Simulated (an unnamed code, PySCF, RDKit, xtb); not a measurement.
# [C2H7Al2]+: from the formula to a structure, part 4 of 4

Given the formula [C2H7Al2]+ (charge +1) and nothing else, which arrangement of the atoms is the most stable in the gas at 298.15 K, and what are its properties?

xtb, the unnamed code and PySCF; isolated molecules. Earlier steps stand in the parts before.

### 14 Frequencies after a tight-binding relaxation (GFN2-xTB)

The input, start.xyz:

```xyz
11
c750d
C      1.994828    -1.500173     2.902870
C     -1.277170    -0.758344     1.147088
Al     0.547037    -1.082870     1.721834
Al    -0.561347    -0.446807    -0.627632
H      2.532725    -2.392242     2.553472
H      1.636055    -1.686969     3.922809
H      2.717979    -0.673505     2.933500
H      1.070976    -0.760868    -0.002964
H     -1.789077     0.097236     1.620188
H     -1.975869    -1.606610     1.246976
H     -0.637653    -0.105190    -2.148505
```

Command:

```
$ xtb start.xyz --gfn 2 --ohess tight --chrg 1
```

The program printed (excerpt; [...] marks lines left out):

```text
[...]
         ::                     SUMMARY                     ::
         :::::::::::::::::::::::::::::::::::::::::::::::::::::
         :: total energy              -9.528514646228 Eh    ::
         :: gradient norm              0.000142996018 Eh/a0 ::
         :: HOMO-LUMO gap              3.394031824032 eV    ::
         ::.................................................::
         :: SCC energy                -9.646265650155 Eh    ::
         :: -> isotropic ES            0.121488191109 Eh    ::
         :: -> anisotropic ES         -0.022155490751 Eh    ::
         :: -> anisotropic XC         -0.024259514898 Eh    ::
         :: -> dispersion             -0.004057481222 Eh    ::
         :: repulsion energy           0.117751003927 Eh    ::
         :: add. restraining           0.000000000000 Eh    ::
         :: total charge               1.000000000000 e     ::
         :::::::::::::::::::::::::::::::::::::::::::::::::::::
[...]
          | TOTAL ENERGY               -9.528514646164 Eh   |
          | TOTAL ENTHALPY             -9.451883211712 Eh   |
          | TOTAL FREE ENERGY          -9.490490380959 Eh   |
          | GRADIENT NORM               0.000143104904 Eh/α |
[...]
```

### 15 Electronic excitations (TD-CAM-B3LYP/def2-SVPD)

An in-house driver calls PySCF's response routines at TD-CAM-B3LYP/def2-SVPD; it has no typed input.

The program printed:

```text
coarse grid: 9760 points
cycle   1  E = -564.6227198888  dE =  3.390e-01  |g| = 4.341e-01  |ddm| = 3.701e+00
cycle   2  E = -564.6399989013  dE = -1.728e-02  |g| = 3.780e-01  |ddm| = 1.332e+00
cycle   3  E = -564.6800976179  dE = -4.010e-02  |g| = 4.704e-02  |ddm| = 5.249e-01
cycle   4  E = -564.6807388748  dE = -6.413e-04  |g| = 1.785e-02  |ddm| = 1.494e-01
cycle   5  E = -564.6808311722  dE = -9.230e-05  |g| = 4.895e-03  |ddm| = 2.930e-02
cycle   6  E = -564.6808385470  dE = -7.375e-06  |g| = 9.511e-04  |ddm| = 1.118e-02
final grid: 83800 points
cycle   7  E = -564.7652687156  dE = -1.236e-05  |g| = 2.968e-03  |ddm| = 3.024e-02
cycle   8  E = -564.7652689503  dE = -2.347e-07  |g| = 2.831e-03  |ddm| = 7.506e-03
cycle   9  E = -564.7652710408  dE = -2.090e-06  |g| = 1.019e-04  |ddm| = 3.237e-03
cycle  10  E = -564.7652710452  dE = -4.434e-09  |g| = 5.595e-05  |ddm| = 2.878e-04
cycle  11  E = -564.7652710463  dE = -1.019e-09  |g| = 1.984e-05  |ddm| = 1.072e-04
cycle  12  E = -564.7652710464  dE = -1.544e-10  |g| = 4.764e-06  |ddm| = 4.042e-05
converged SCF energy = -564.7652710464

Static polarisability (au): isotropic 70.559, principal 52.260 64.321 95.095

Singlet excitations
state   eV       nm        f      main configurations
  1   4.1437    299.2   0.00000   H->L 0.97
  2   5.2748    235.1   0.00053   H-1->L 0.90
  3   5.7813    214.5   0.00162   H->L+2 0.61, H-2->L 0.36
  4   6.2539    198.3   0.20074   H->L+1 0.86
  5   6.4384    192.6   0.01513   H->L+3 0.92
  6   6.4459    192.3   0.01746   H-2->L 0.52, H->L+2 0.36
  7   7.1002    174.6   0.00081   H-1->L+2 0.85, H-3->L 0.10
  8   7.3731    168.2   0.26750   H-1->L+1 0.67, H-1->L+3 0.15

Triplet excitations (Tamm-Dancoff, eV): 3.9769 4.8774 5.3754
```

The roots found:

```
excited state  energy (eV)  strength
            1        4.144    0.0000
            2        5.275    0.0005
            3        5.781    0.0016
            4        6.254    0.2007
            5        6.438    0.0151
            6        6.446    0.0175
            7        7.100    0.0008
            8        7.373    0.2675
```

### 16 NMR shieldings (GIAO PBE0/pcSseg-1)

An in-house driver calls PySCF's response routines at GIAO PBE0/pcSseg-1; it has no typed input.

The program printed:

```text
coarse grid: 9760 points
cycle   1  E = -564.5620689448  dE =  3.071e-01  |g| = 5.337e-01  |ddm| = 2.977e+00
cycle   2  E = -564.5204414722  dE =  4.163e-02  |g| = 6.484e-01  |ddm| = 1.147e+00
cycle   3  E = -564.6394041658  dE = -1.190e-01  |g| = 5.244e-02  |ddm| = 6.974e-01
cycle   4  E = -564.6400933257  dE = -6.892e-04  |g| = 2.812e-02  |ddm| = 9.319e-02
cycle   5  E = -564.6402993866  dE = -2.061e-04  |g| = 6.266e-03  |ddm| = 2.678e-02
cycle   6  E = -564.6403090056  dE = -9.619e-06  |g| = 8.982e-04  |ddm| = 6.300e-03
final grid: 83800 points
cycle   7  E = -564.6618801313  dE = -7.728e-06  |g| = 6.607e-03  |ddm| = 1.309e-02
cycle   8  E = -564.6618734068  dE =  6.724e-06  |g| = 8.280e-03  |ddm| = 1.185e-02
cycle   9  E = -564.6618915400  dE = -1.813e-05  |g| = 3.934e-04  |ddm| = 6.857e-03
cycle  10  E = -564.6618915755  dE = -3.544e-08  |g| = 1.338e-04  |ddm| = 5.575e-04
cycle  11  E = -564.6618915802  dE = -4.715e-09  |g| = 2.982e-05  |ddm| = 1.317e-04
cycle  12  E = -564.6618915804  dE = -2.422e-10  |g| = 4.935e-06  |ddm| = 3.795e-05
converged SCF energy = -564.6618915804

GIAO shielding tensors (ppm)
atom      isotropic    diamagn.    paramagn.     s11        s22        s33       span
  0 C      190.097     253.567     -63.469    173.335    196.555    200.402     27.067
  1 C      177.978     260.374     -82.396    161.270    186.301    186.361     25.091
  2 Al     307.611     798.136    -490.524     21.710    327.891    573.234    551.524
  3 Al     328.232     795.693    -467.461     82.585    385.171    516.941    434.356
  4 H       30.225      27.119       3.106     25.782     26.690     38.205     12.423
  5 H       30.032      25.663       4.370     25.549     27.128     37.421     11.872
  6 H       30.227      28.684       1.543     25.784     26.690     38.206     12.422
  7 H       24.022      32.716      -8.694     21.177     23.536     27.354      6.177
  8 H       30.348      30.095       0.252     25.667     27.188     38.188     12.521
  9 H       30.344      28.592       1.752     25.663     27.181     38.190     12.527
 10 H       25.098      27.072      -1.974     22.088     22.878     30.328      8.240
```

Isotropic shieldings (absolute, not shifts):

```csv
atoms,shielding (ppm)
C1,190.1
C2,178.0
Al3,307.6
Al4,328.2
H5,30.23
H6,30.03
H7,30.23
H8,24.02
H9,30.35
H10,30.34
H11,25.10
```

### 17 One electron fewer at the same geometry (PBE0/def2-TZVPD)

The input, input.yaml:

```yaml
crystal:
  periodic: [false, false, false]
  atoms:
    - {symbol: C, position_ang: [1.994828, -1.500173, 2.902870]}
    - {symbol: C, position_ang: [-1.277170, -0.758344, 1.147088]}
    - {symbol: Al, position_ang: [0.547037, -1.082870, 1.721834]}
    - {symbol: Al, position_ang: [-0.561347, -0.446807, -0.627632]}
    - {symbol: H, position_ang: [2.532725, -2.392242, 2.553472]}
    - {symbol: H, position_ang: [1.636055, -1.686969, 3.922809]}
    - {symbol: H, position_ang: [2.717979, -0.673505, 2.933500]}
    - {symbol: H, position_ang: [1.070976, -0.760868, -0.002964]}
    - {symbol: H, position_ang: [-1.789077, 0.097236, 1.620188]}
    - {symbol: H, position_ang: [-1.975869, -1.606610, 1.246976]}
    - {symbol: H, position_ang: [-0.637653, -0.105190, -2.148505]}
basis:
  gaussian:
    orbitals: def2-TZVPD
total_charge: 2
magnetization:
  spin_polarized: true
  initial_magnetization: 1
hamiltonian:
  xc: pbe0
```

Command:

```
$ dft run input.yaml --threads 2 --pin off --max-ram 4350MiB --events-out events.jsonl --progress --plain --runs-dir runs
```

The program printed (excerpt; [...] marks lines left out):

```text
Warning: RAYON_NUM_THREADS=2 ignored (pool sized by the plan → 2); use --threads N
[... 2 set-up lines as earlier in the session ...]
[...]
1293 factors; their error is unknown
[...]
mean field -15352.87923277 eV, -564.2079052489 hartree, gradient 7.4e-5 eV, S^2 0.765356; 2 other end points of the search recorded, 0 dependent functions left out
reference -15352.87926810 eV, -564.2079065472 hartree; 22, 21 occupied and 201, 202 virtual orbitals, 1293 factors
Total energy: -15352.87926810 eV, -564.2079065472 hartree
```

It took 9.3 s on 2 threads of Arm Neoverse V2, shared host; peak memory 0.71 GiB.

Difference from the parent: 14.37 eV.

### 18 One electron more at the same geometry (PBE0/def2-TZVPD)

The input, input.yaml:

```yaml
crystal:
  periodic: [false, false, false]
  atoms:
    - symbol: C
      position_ang: [1.994828, -1.500173, 2.902870]
    - symbol: C
      position_ang: [-1.277170, -0.758344, 1.147088]
    - symbol: Al
      position_ang: [0.547037, -1.082870, 1.721834]
    - symbol: Al
      position_ang: [-0.561347, -0.446807, -0.627632]
    - symbol: H
      position_ang: [2.532725, -2.392242, 2.553472]
    - symbol: H
      position_ang: [1.636055, -1.686969, 3.922809]
    - symbol: H
      position_ang: [2.717979, -0.673505, 2.933500]
    - symbol: H
      position_ang: [1.070976, -0.760868, -0.002964]
    - symbol: H
      position_ang: [-1.789077, 0.097236, 1.620188]
    - symbol: H
      position_ang: [-1.975869, -1.606610, 1.246976]
    - symbol: H
      position_ang: [-0.637653, -0.105190, -2.148505]
basis:
  gaussian:
    orbitals: def2-TZVPD
magnetization:
  spin_polarized: true
  initial_magnetization: 1
hamiltonian:
  xc: pbe0
scf:
  lower_state_search: off
```

Command:

```
$ dft run input.yaml --threads 2 --pin off --max-ram 4350MiB --events-out events.jsonl --progress --plain --runs-dir runs
```

The program printed (excerpt; [...] marks lines left out):

```text
Warning: RAYON_NUM_THREADS=2 ignored (pool sized by the plan → 2); use --threads N
[... 2 set-up lines as earlier in the session ...]
[...]
1293 factors; their error is unknown
[...]
mean field -15372.66593863 eV, -564.9350532774 hartree, gradient 4.8e-6 eV, S^2 0.754833; 0 other end points of the search recorded, 0 dependent functions left out
reference -15372.66598377 eV, -564.9350549363 hartree; 23, 22 occupied and 200, 201 virtual orbitals, 1293 factors
Total energy: -15372.66598377 eV, -564.9350549363 hartree
Checks for a lower state left out: stability, starts, cluster_reference, orbital_swaps, neighbouring_geometries, increment
```

Wall time 5.4 s (2 threads of Arm Neoverse V2, shared host); peak memory 0.65 GiB.

Parent less the species with the added electron: 5.41 eV.

### 19 The triplet at the same geometry (PBE0/def2-TZVPD)

The input, input.yaml:

```yaml
crystal:
  periodic: [false, false, false]
  atoms:
    - {symbol: C, position_ang: [1.994828, -1.500173, 2.902870]}
    - {symbol: C, position_ang: [-1.277170, -0.758344, 1.147088]}
    - {symbol: Al, position_ang: [0.547037, -1.082870, 1.721834]}
    - {symbol: Al, position_ang: [-0.561347, -0.446807, -0.627632]}
    - {symbol: H, position_ang: [2.532725, -2.392242, 2.553472]}
    - {symbol: H, position_ang: [1.636055, -1.686969, 3.922809]}
    - {symbol: H, position_ang: [2.717979, -0.673505, 2.933500]}
    - {symbol: H, position_ang: [1.070976, -0.760868, -0.002964]}
    - {symbol: H, position_ang: [-1.789077, 0.097236, 1.620188]}
    - {symbol: H, position_ang: [-1.975869, -1.606610, 1.246976]}
    - {symbol: H, position_ang: [-0.637653, -0.105190, -2.148505]}
basis:
  gaussian:
    orbitals: def2-TZVPD
total_charge: 1
magnetization:
  spin_polarized: true
  initial_magnetization: 2
hamiltonian:
  xc: {name: PBE0}
```

Command:

```
$ dft run input.yaml --threads 2 --pin off --max-ram 4350MiB --events-out events.jsonl --progress --plain --runs-dir runs
```

The program printed (excerpt; [...] marks lines left out):

```text
Warning: RAYON_NUM_THREADS=2 ignored (pool sized by the plan → 2); use --threads N
[... 2 set-up lines as earlier in the session ...]
[...]
1293 factors; their error is unknown
[...]
mean field -15363.46852495 eV, -564.5970545589 hartree, gradient 4.0e-5 eV, S^2 2.008410; 4 other end points of the search recorded, 0 dependent functions left out
reference -15363.46856323 eV, -564.5970559656 hartree; 23, 21 occupied and 200, 202 virtual orbitals, 1293 factors
Total energy: -15363.46856323 eV, -564.5970559656 hartree
```

It took 13 s on 2 threads of Arm Neoverse V2, shared host; peak memory 0.73 GiB.

It lies 3.78 eV above the singlet.

### 20 Summary of results

The summary covers parts 1 to 4.

| quantity | value |
| --- | --- |
| lowest structure found | hydrogen-bridged, singlet, Cs |
| next finalist | [CH3][Al+][AlH][CH3], singlet, 2.3 kcal/mol higher in G |
| share at equilibrium, among the finalists | 97.9 % |
| funnel | 39 starts, 20 minima at GFN2-xTB, 17 screening runs, 6 relaxed, 3 ranked |
| harmonic wavenumbers, lowest and highest (PBE0-D3(BJ)/pcseg-1) | 51 and 3176 cm⁻¹ |
| rotational constants, same geometry | 0.4205, 0.0696, 0.06107 cm⁻¹ |
| HOMO energy (PBE0/def2-TZVPD) | -12.46 eV |
| LUMO energy (PBE0/def2-TZVPD) | -6.96 eV |
| HOMO–LUMO gap (PBE0/def2-TZVPD) | 5.50 eV |
| lowest excitation (TD-CAM-B3LYP/def2-SVPD) | 4.14 eV (f = 0.000) |
| strongest of the states computed, same level | 7.37 eV (f = 0.268) |
| lowest triplet excitation, same level, Tamm-Dancoff | 3.98 eV |
| vertical ionisation energy | 14.37 eV |
| vertical recombination energy (electron added) | 5.41 eV |
| vertical triplet less singlet | +3.78 eV |

What this shows: The search ends on a hydrogen-bridged structure, in which H8 bridges Al4 and Al3 (1.776 and 1.831 Å). The margin, 2.3 kcal/mol, is modest. The search is not exhaustive (a finite list of starts, one conformer a finalist), so a lower isomer can't be ruled out. Patterns outside the rules of the enumeration were met only by chance.
